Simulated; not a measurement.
# CH₄O₂Si with the probe Na+: a probe moved round a molecule

Aim: map the energy of CH₄O₂Si (SMILES O[SiH]1CO1) with the probe Na+ over two coordinates, and find its wells, ridges and stiffness.

Computed with an electronic-structure code. Level: RHF/def2-SVP.

## 1. Starting geometry

SMILES `O[SiH]1CO1`, 8 atoms, charge 0, spin multiplicity 1.

Atoms are counted from 1 here; the program's logs count them from 0.

Bond lengths: O1–Si2 1.664 Å, O1–H5 0.974 Å, Si2–C3 1.827 Å, Si2–O4 1.692 Å, Si2–H6 1.486 Å, C3–O4 1.504 Å, C3–H7 1.109 Å, C3–H8 1.109 Å. Angles: Si2–O1–H5 116.1°, O1–Si2–C3 126.4°, O1–Si2–O4 120.3°, O1–Si2–H6 105.4°, C3–Si2–O4 50.4°, C3–Si2–H6 125.3°, O4–Si2–H6 118.9°, Si2–C3–O4 60.1°, Si2–C3–H7 122.1°, Si2–C3–H8 123.3°, O4–C3–H7 113.0°, O4–C3–H8 113.1°, H7–C3–H8 112.0°, Si2–O4–C3 69.5°.

As a file:

```xyz
8
charge 0, multiplicity 1
O    -1.42253    1.24959   -0.54407
Si    0.01235    0.71894    0.11166
C     0.51489   -1.02043    0.35795
O     1.06526   -0.23878   -0.80307
H    -1.90068    0.60997   -1.10108
H     0.56166    1.88342    0.85304
H    -0.12571   -1.86987    0.04357
H     1.29477   -1.33284    1.08202
```

This geometry comes from a loose relaxation at PBE in a small basis, which is not shown.

## 2. Geometry optimisation

Input file input.yaml:

```yaml
crystal:
  periodic: [false, false, false]
  atoms:
    - { symbol: O, position_ang: [-1.422529, 1.249592, -0.544073] }
    - { symbol: Si, position_ang: [0.012349, 0.718936, 0.111658] }
    - { symbol: C, position_ang: [0.514893, -1.020435, 0.35795] }
    - { symbol: O, position_ang: [1.065255, -0.238778, -0.803075] }
    - { symbol: H, position_ang: [-1.900685, 0.609974, -1.101081] }
    - { symbol: H, position_ang: [0.561656, 1.883422, 0.853044] }
    - { symbol: H, position_ang: [-0.12571, -1.86987, 0.043569] }
    - { symbol: H, position_ang: [1.294772, -1.332842, 1.08202] }
basis:
  gaussian: { orbitals: def2-SVP }
hamiltonian:
  xc: hf
output:
  forces: true
relax:
  f_tol: 0.003
  max_steps: 120
```

Command:

```bash
$ dft run input.yaml --threads 1 --pin off --max-ram 2560MiB --backend cpu --events-out ev --progress --plain --runs-dir out
```

What it wrote, cut to the lines that bear on the results:

```text
Warning: RAYON_NUM_THREADS=1 ignored (pool sized by the plan → 1); use --threads N
[...]
Functional definition: HF
[...]
831 factors; integrals over basis functions are off by at most 3.0e-4 eV
[...]
mean field -13023.96198076 eV, -478.6217748344 hartree, gradient 2.7e-5 eV, S^2 0.000000; 0 other end points of the search recorded, 0 dependent functions left out
[...]
reference -13023.96198076 eV, -478.6217748344 hartree; 20, 20 occupied and 60, 60 virtual orbitals, 831 factors
relax step   1: F+E_penalty+E_count = -13023.96198076 eV  Δ(F+E_penalty+E_count) = +0.000e0 eV  max|allowed force component| = 1.672e0 eV/Å  Δτ_max = 0.0000 Å  (35 SCF iters, accepted)
[...]
relax step   3: F+E_penalty+E_count = -13024.10241415 eV  Δ(F+E_penalty+E_count) = -2.670e-2 eV  max|allowed force component| = 1.463e-1 eV/Å  Δτ_max = 0.0302 Å  (34 SCF iters, accepted)
[...]
relax step   5: F+E_penalty+E_count = -13024.10622473 eV  Δ(F+E_penalty+E_count) = -1.750e-3 eV  max|allowed force component| = 5.933e-2 eV/Å  Δτ_max = 0.0164 Å  (33 SCF iters, accepted)
[...]
relax step   7: F+E_penalty+E_count = -13024.10675132 eV  Δ(F+E_penalty+E_count) = -6.197e-5 eV  max|allowed force component| = 1.782e-2 eV/Å  Δτ_max = 0.0107 Å  (34 SCF iters, accepted)
[...]
relax step   9: F+E_penalty+E_count = -13024.10682840 eV  Δ(F+E_penalty+E_count) = -7.944e-6 eV  max|allowed force component| = 4.112e-3 eV/Å  Δτ_max = 0.0020 Å  (23 SCF iters, accepted)
[...]
relax step  10: F+E_penalty+E_count = -13024.10682972 eV  Δ(F+E_penalty+E_count) = -1.312e-6 eV  max|allowed force component| = 2.639e-3 eV/Å  Δτ_max = 0.0006 Å  (21 SCF iters, accepted)
831 factors; integrals over basis functions are off by at most 2.9e-4 eV
mean field -13024.10682972 eV, -478.6270979354 hartree, gradient 3.0e-5 eV, S^2 0.000000; 1 other end points of the search recorded, 0 dependent functions left out
[...]
reference -13024.10682972 eV, -478.6270979354 hartree; 20, 20 occupied and 60, 60 virtual orbitals, 831 factors
Total energy: -13024.10682972 eV, -478.6270979354 hartree
Atom 0 at    -1.400378     1.196821    -0.530629 Å, force    -0.000363     0.000366    -0.000030 eV/Å
Atom 1 at     0.017354     0.713246     0.106132 Å, force    -0.000225    -0.000228    -0.000816 eV/Å
Atom 2 at     0.504357    -1.003885     0.366801 Å, force     0.000259    -0.002639     0.001969 eV/Å
Atom 3 at     1.018709    -0.236123    -0.780363 Å, force     0.001077     0.000987    -0.000615 eV/Å
Atom 4 at    -1.884950     0.639457    -1.119946 Å, force    -0.000045    -0.000067    -0.000035 eV/Å
Atom 5 at     0.562840     1.842305     0.848787 Å, force     0.000163     0.000252     0.000416 eV/Å
Atom 6 at    -0.109771    -1.846154     0.056481 Å, force    -0.000449     0.000435     0.000285 eV/Å
Atom 7 at     1.291840    -1.305668     1.052748 Å, force    -0.000417     0.000895    -0.001173 eV/Å
Dipole moment:    -0.348477    -0.083665     0.189517 e Å
```

It took 44 s on 1 thread of AMD EPYC (Zen 3), shared host; peak memory 0.15 GiB.

Relaxation path:

| step | energy from step 1 (eV) | largest force component (eV/Å) |
| --- | --- | --- |
| 1 | 0.0000 | 1.6723 |
| 2 | -0.1137 | 0.7378 |
| 3 | -0.1404 | 0.1463 |
| 4 | -0.1425 | 0.1385 |
| 5 | -0.1442 | 0.0593 |
| 6 | -0.1447 | 0.0221 |
| 7 | -0.1448 | 0.0178 |
| 8 | -0.1448 | 0.0062 |
| 9 | -0.1448 | 0.0041 |
| 10 | -0.1448 | 0.0026 |

Bonds that changed most:

| bond | before (Å) | after (Å) | change (Å) |
| --- | --- | --- | --- |
| Si2–O4 | 1.692 | 1.640 | -0.052 |
| O1–Si2 | 1.664 | 1.628 | -0.037 |
| C3–O4 | 1.504 | 1.473 | -0.031 |
| O1–H5 | 0.974 | 0.945 | -0.029 |
| Si2–H6 | 1.486 | 1.457 | -0.028 |
| Si2–C3 | 1.827 | 1.804 | -0.023 |
| C3–H8 | 1.109 | 1.087 | -0.022 |
| C3–H7 | 1.109 | 1.088 | -0.022 |

## 3. The grid

The probe is moved over the plane through the molecule's long axis and the normal of its main plane (x and y are the axes of that plane, centred on the molecule).

- x of the probe's Na atom: 13 values from −5.76 to 5.76 Å
- z of the probe's Na atom: 11 values from −4.80 to 4.80 Å

Nothing else is relaxed (molecule and probe rigid). Energies count from molecule and probe far apart, each relaxed in its own basis (no counterpoise correction). Points are written as (first, second).

The probe Na+ moves over a plane: the plane through the molecule's long axis and the normal of its main plane. The molecule is turned into the frame of its main axes, as the inputs below show.

Of the runs on the grid, 2 are shown in the steps below; the others differ only in the two coordinates.

## 4. Grid point (3.84 Å, 0.96 Å)

Input file input.yaml:

```yaml
crystal:
  periodic: [false, false, false]
  atoms:
    - { symbol: O, position_ang: [1.775401, 0.04815, -0.261835] }
    - { symbol: Si, position_ang: [0.349423, 0.04706, 0.522931] }
    - { symbol: C, position_ang: [-1.202887, 0.675224, -0.147447] }
    - { symbol: O, position_ang: [-0.921938, -0.770434, -0.113649] }
    - { symbol: H, position_ang: [1.811781, 0.033924, -1.205886] }
    - { symbol: H, position_ang: [0.641653, -0.067264, 1.946096] }
    - { symbol: H, position_ang: [-1.298566, 1.052455, -1.16303] }
    - { symbol: H, position_ang: [-2.054958, 0.948472, 0.469834] }
    - { symbol: Na, position_ang: [3.84, 0.0, 0.96] }
total_charge: 1
basis:
  gaussian: { orbitals: def2-SVP }
hamiltonian:
  xc: hf
output:
  forces: true
```

Command:

```bash
$ dft run input.yaml --threads 1 --pin off --max-ram 2560MiB --backend cpu --events-out ev --progress --plain --runs-dir out
```

What it wrote, cut to the lines that bear on the results:

```text
Warning: RAYON_NUM_THREADS=1 ignored (pool sized by the plan → 1); use --threads N
[...]
[... 1 set-up line as earlier in the session ...]
[...]
911 factors; integrals over basis functions are off by at most 1.2e-3 eV
[...]
mean field -17422.58524672 eV, -640.2681983646 hartree, gradient 1.4e-5 eV, S^2 0.000000; 0 other end points of the search recorded, 0 dependent functions left out
[...]
reference -17422.58524672 eV, -640.2681983646 hartree; 25, 25 occupied and 70, 70 virtual orbitals, 911 factors
Total energy: -17422.58524672 eV, -640.2681983646 hartree
Atom 0 at     1.775401     0.048150    -0.261835 Å, force     1.793146    -0.099602     0.146758 eV/Å
Atom 1 at     0.349423     0.047060     0.522931 Å, force    -2.479389     0.035402     0.246153 eV/Å
Atom 2 at    -1.202887     0.675224    -0.147447 Å, force     0.052566     0.039139    -0.076856 eV/Å
Atom 3 at    -0.921938    -0.770434    -0.113649 Å, force     0.591811     0.083877     0.142724 eV/Å
Atom 4 at     1.811781     0.033924    -1.205886 Å, force    -0.193423     0.011120    -0.356535 eV/Å
Atom 5 at     0.641653    -0.067264     1.946096 Å, force     0.342138    -0.057888     0.026669 eV/Å
Atom 6 at    -1.298566     1.052455    -1.163030 Å, force     0.025439    -0.007695     0.035315 eV/Å
Atom 7 at    -2.054958     0.948472     0.469834 Å, force     0.086884     0.009941     0.024300 eV/Å
Atom 8 at     3.840000     0.000000     0.960000 Å, force    -0.219171    -0.014293    -0.188526 eV/Å
Dipole moment:     2.710737     0.357481     0.487955 e Å
```

Wall time 4.9 s (1 thread of AMD EPYC (Zen 3), shared host); peak memory 0.16 GiB.

On the map this point reads −73 kJ/mol.

## 5. Grid point (−3.84 Å, 0.96 Å)

input.yaml, as its differences from that of step 4:

```diff
@@ -11,3 +11,3 @@
     - { symbol: H, position_ang: [-2.054958, 0.948472, 0.469834] }
-    - { symbol: Na, position_ang: [3.84, 0.0, 0.96] }
+    - { symbol: Na, position_ang: [-3.84, 0.0, 0.96] }
 total_charge: 1
```

Command:

```bash
$ dft run input.yaml --threads 1 --pin off --max-ram 2560MiB --backend cpu --events-out ev --progress --plain --runs-dir out
```

What it wrote, cut to the lines that bear on the results:

```text
Warning: RAYON_NUM_THREADS=1 ignored (pool sized by the plan → 1); use --threads N
[...]
[... 1 set-up line as earlier in the session ...]
[...]
911 factors; integrals over basis functions are off by at most 1.2e-3 eV
[...]
mean field -17422.20761423 eV, -640.2543206263 hartree, gradient 1.4e-5 eV, S^2 0.000000; 0 other end points of the search recorded, 0 dependent functions left out
[...]
reference -17422.20761423 eV, -640.2543206263 hartree; 25, 25 occupied and 70, 70 virtual orbitals, 911 factors
Total energy: -17422.20761423 eV, -640.2543206263 hartree
Atom 0 at     1.775401     0.048150    -0.261835 Å, force    -0.824551     0.085763     0.272417 eV/Å
Atom 1 at     0.349423     0.047060     0.522931 Å, force     1.621853    -0.036879     0.123384 eV/Å
Atom 2 at    -1.202887     0.675224    -0.147447 Å, force     0.173691    -0.257907    -0.477556 eV/Å
Atom 3 at    -0.921938    -0.770434    -0.113649 Å, force    -0.919625     0.077323     0.100804 eV/Å
Atom 4 at     1.811781     0.033924    -1.205886 Å, force     0.179483    -0.009896    -0.137068 eV/Å
Atom 5 at     0.641653    -0.067264     1.946096 Å, force    -0.208435     0.050536    -0.043046 eV/Å
Atom 6 at    -1.298566     1.052455    -1.163030 Å, force    -0.071327     0.068628     0.083333 eV/Å
Atom 7 at    -2.054958     0.948472     0.469834 Å, force     0.112705     0.390351     0.151200 eV/Å
Atom 8 at    -3.840000     0.000000     0.960000 Å, force    -0.063795    -0.367919    -0.073470 eV/Å
Dipole moment:    -2.496686     0.315817     0.503671 e Å
```

Wall time 5 s (1 thread of AMD EPYC (Zen 3), shared host); peak memory 0.16 GiB.

That is −36 kJ/mol from the zero.

## 6. The map

112 points were computed, and 31 have no value (skipped by design, atoms too close, or no result). Energies in kJ/mol, from molecule and probe far apart, each relaxed in its own basis (no counterpoise correction):

| z of the probe's Na atom (Å) ↓, x of the probe's Na atom (Å) → | −5.76 | −4.80 | −3.84 | −2.88 | −1.92 | −0.96 | 0.00 | 0.96 | 1.92 | 2.88 | 3.84 | 4.80 | 5.76 |
| --- | --- | --- | --- | --- | --- | --- | --- | --- | --- | --- | --- | --- | --- |
| 4.80 | −4 | −4 | −4 | −4 | −4 | −6 | −8 | −9 | −8 | −6 | −4 | −4 | −3 |
| 3.84 | −5 | −6 | −7 | −8 | −10 | −11 | −5 | −2 | −15 | −13 | −9 | −7 | −5 |
| 2.88 | −8 | −10 | −15 | −20 | −21 | 20 | – | – | 55 | −25 | −21 | −13 | −8 |
| 1.92 | −11 | −17 | −27 | −24 | 23 | – | – | – | – | −41 | −44 | −25 | −12 |
| 0.96 | −14 | −24 | −36 | – | – | – | – | – | – | – | −73 | −38 | −16 |
| 0.00 | −16 | −29 | −46 | – | – | – | – | – | – | – | −60 | −41 | −16 |
| −0.96 | −16 | −28 | −53 | 15 | – | – | – | – | – | – | −26 | −25 | −10 |
| −1.92 | −14 | −23 | −41 | −51 | – | – | 96 | – | – | – | 7 | −3 | −1 |
| −2.88 | −11 | −16 | −24 | −35 | −34 | −19 | 8 | 63 | 97 | 54 | 21 | 10 | 6 |
| −3.84 | −8 | −10 | −13 | −16 | −15 | −6 | 11 | 30 | 38 | 32 | 22 | 13 | 8 |
| −4.80 | −5 | −6 | −7 | −6 | −3 | 3 | 11 | 19 | 23 | 21 | 17 | 12 | 8 |

The charge on the probe (e) at each point:

```tsv
z of the probe's Na atom (Å) ↓, x of the probe's Na atom (Å) →	−5.76	−4.80	−3.84	−2.88	−1.92	−0.96	0.00	0.96	1.92	2.88	3.84	4.80	5.76
4.80	1.000	0.999	0.999	0.997	0.994	0.989	0.985	0.986	0.988	0.993	0.997	0.999	1.000
3.84	0.999	0.998	0.996	0.990	0.977	0.959	0.975	0.983	0.973	0.977	0.990	0.996	0.999
2.88	0.998	0.995	0.985	0.962	0.926	0.938	–	–	0.968	0.935	0.972	0.990	0.997
1.92	0.997	0.988	0.964	0.937	0.904	–	–	–	–	0.901	0.937	0.975	0.992
0.96	0.995	0.978	0.942	–	–	–	–	–	–	–	0.917	0.954	0.986
0.00	0.993	0.971	0.913	–	–	–	–	–	–	–	0.912	0.940	0.982
−0.96	0.994	0.975	0.911	0.872	–	–	–	–	–	–	0.906	0.944	0.985
−1.92	0.996	0.985	0.946	0.890	–	–	0.833	–	–	–	0.922	0.965	0.991
−2.88	0.998	0.993	0.978	0.946	0.920	0.899	0.874	0.910	0.942	0.951	0.964	0.987	0.996
−3.84	0.999	0.997	0.993	0.984	0.973	0.965	0.962	0.965	0.973	0.982	0.991	0.997	0.999
−4.80	1.000	0.999	0.998	0.996	0.994	0.993	0.993	0.993	0.995	0.997	0.998	0.999	1.000
```

## 7. Outcome

| quantity | value |
| --- | --- |
| lowest point | (3.84 Å, 0.96 Å) [nearest 1 O at 2.40 Å], −73 kJ/mol |
| highest computed point (blank points may lie higher) | (1.92 Å, −2.88 Å), 170 kJ/mol above the lowest |
| charge on the probe (e) | 0.833 at (0.00 Å, −1.92 Å) to 1.000 at (−5.76 Å, −4.80 Å); 0.917 at the lowest point |
| time for the whole task | 11 min on 1 thread, shared host |

In words: The lowest computed point is at (3.84 Å, 0.96 Å) [nearest 1 O at 2.40 Å], −73 kJ/mol from molecule and probe far apart, each relaxed in its own basis (no counterpoise correction). The grid is coarse, so the true minimum lies between grid points and may sit elsewhere than the lowest one. The highest computed point, (1.92 Å, −2.88 Å) [nearest 1 H at 1.68 Å], lies 170 kJ/mol above the lowest. Between some neighbouring points the energy changes steeply; a change of electronic state there was not ruled out. Without a counterpoise correction the wells come out somewhat too deep.
